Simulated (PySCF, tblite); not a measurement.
**C3H14GeN2Si: geometry, infrared bands and NMR shifts**

What infrared bands and NMR shifts should C3H14GeN2Si (`CCN([SiH3])[CH2][GeH2][NH2]`) show?

Programs: tblite 0.8.0 and PySCF 2.14.0, with density-fitted response routines of our own. Each step states its level of theory. These are calculated values for one molecule in the gas phase, unless marked as measured. Atoms count from 0, in the outputs and in this text.

**1. Starting geometry**

21 atoms, charge 0, multiplicity 1; geometry from: force field or distance geometry start.

Bonds of the start (Å): C0–C1 1.53, C1–N2 1.48, N2–Si3 1.83, N2–C4 1.46, C4–Ge5 1.94, Ge5–N6 1.87, C0–H7 1.11, C0–H8 1.11, C0–H9 1.12, C1–H10 1.12, C1–H11 1.11, Si3–H12 1.46, Si3–H13 1.47, Si3–H14 1.48, C4–H15 1.11, C4–H16 1.11, Ge5–H17 1.55, Ge5–H18 1.55, N6–H19 1.04, N6–H20 1.04.

**2. Geometry optimisation with GFN2-xTB**

Job settings and geometry (Å):

```
{"job": {"kind": "relax", "xc": "GFN2-xTB", "basis": "xTB"}, "charge": 0, "multiplicity": 1}
C     -1.981100    -0.483200     1.391400
C     -1.292500    -0.700500     0.045700
N     -0.340400     0.397800    -0.228400
Si    -1.226900     1.792500    -1.019500
C      0.742300    -0.044800    -1.107800
Ge     2.112500    -0.967000    -0.081900
N      2.639600     0.114800     1.345500
H     -1.231300    -0.338400     2.202300
H     -2.640000     0.410200     1.349100
H     -2.622100    -1.364000     1.640700
H     -0.749500    -1.674400     0.136700
H     -2.044500    -0.837100    -0.753300
H     -0.281800     2.872600    -1.286800
H     -1.837300     1.336500    -2.272300
H     -2.268500     2.314600    -0.109600
H      1.259100     0.824600    -1.570000
H      0.371100    -0.701900    -1.925200
H      1.582000    -2.321500     0.463400
H      3.340100    -1.238000    -0.984500
H      3.027800     0.992700     0.942900
H      3.432600    -0.368500     1.821200
```

Command:

```console
$ OMP_NUM_THREADS=1 python probes_run.py task.json out
```

The driver reads the jobs from task.json and runs them one after another.

**Question.** This job is followed by: GFN2-xTB harmonic vibrations, gas phase; GIAO PBE0/pcSseg-1 NMR shielding, non-relativistic, gas phase. What will the session give for the following? strongest single infrared mode (GFN2-xTB); zero-point energy (GFN2-xTB); 13C shifts against TMS (PBE0/pcSseg-1); 1H shifts against TMS (PBE0/pcSseg-1, means over atoms taken as alike); 15N shifts against NH3 (PBE0/pcSseg-1); 29Si shifts against TMS (PBE0/pcSseg-1); 73Ge shifts against GeMe4 (PBE0/pcSseg-1); surface potential, least and greatest.

**Answer**, as computed:

```
                                                              quantity                                    value
                             strongest single infrared mode (GFN2-xTB)                    1783 cm⁻¹, 543 km/mol
                                          zero-point energy (GFN2-xTB)                           101.2 kcal/mol
                                13C shifts against TMS (PBE0/pcSseg-1)                     52.9, 45.8, 19.4 ppm
1H shifts against TMS (PBE0/pcSseg-1, means over atoms taken as alike)  4.92, 4.74, 3.12, 2.99, 1.42, -0.39 ppm
                                15N shifts against NH3 (PBE0/pcSseg-1)                           26.1, -2.7 ppm
                               29Si shifts against TMS (PBE0/pcSseg-1)                                -50.0 ppm
                             73Ge shifts against GeMe4 (PBE0/pcSseg-1)                                  -74 ppm
                                 surface potential, least and greatest                       -1.30 V and 1.33 V
```

The optimisation took 294 steps and gained 0.678 eV; among the close pairs (by a distance rule), N2–Si3 changed most, from 1.832 to 1.716 Å. All 57 modes are real, so the xTB geometry is a minimum. The strongest single mode, at 1783 cm⁻¹, moves mainly H18. GFN2-xTB is a fitted tight-binding method: band positions and strengths are rough. Its intensities can rank the bands wrongly. C1 (sp3 CH2 bonded to N) lies farthest downfield among carbon, at 52.9 ppm; pulled downfield by the heteroatom. At PBE0/pcSseg-1: The widest tensor belongs to Ge5: span 245 ppm, with a paramagnetic part of -1351 ppm. Spin-orbit coupling is left out, which matters for shieldings and couplings at and beside the heavy atoms.

Wall-clock, with 21 atoms in the input: PBE0/pcSseg-1 NMR shielding in PySCF, 1.7 min, on one thread of Arm Neoverse N1. The hosts were shared with other jobs, which can slow a run.
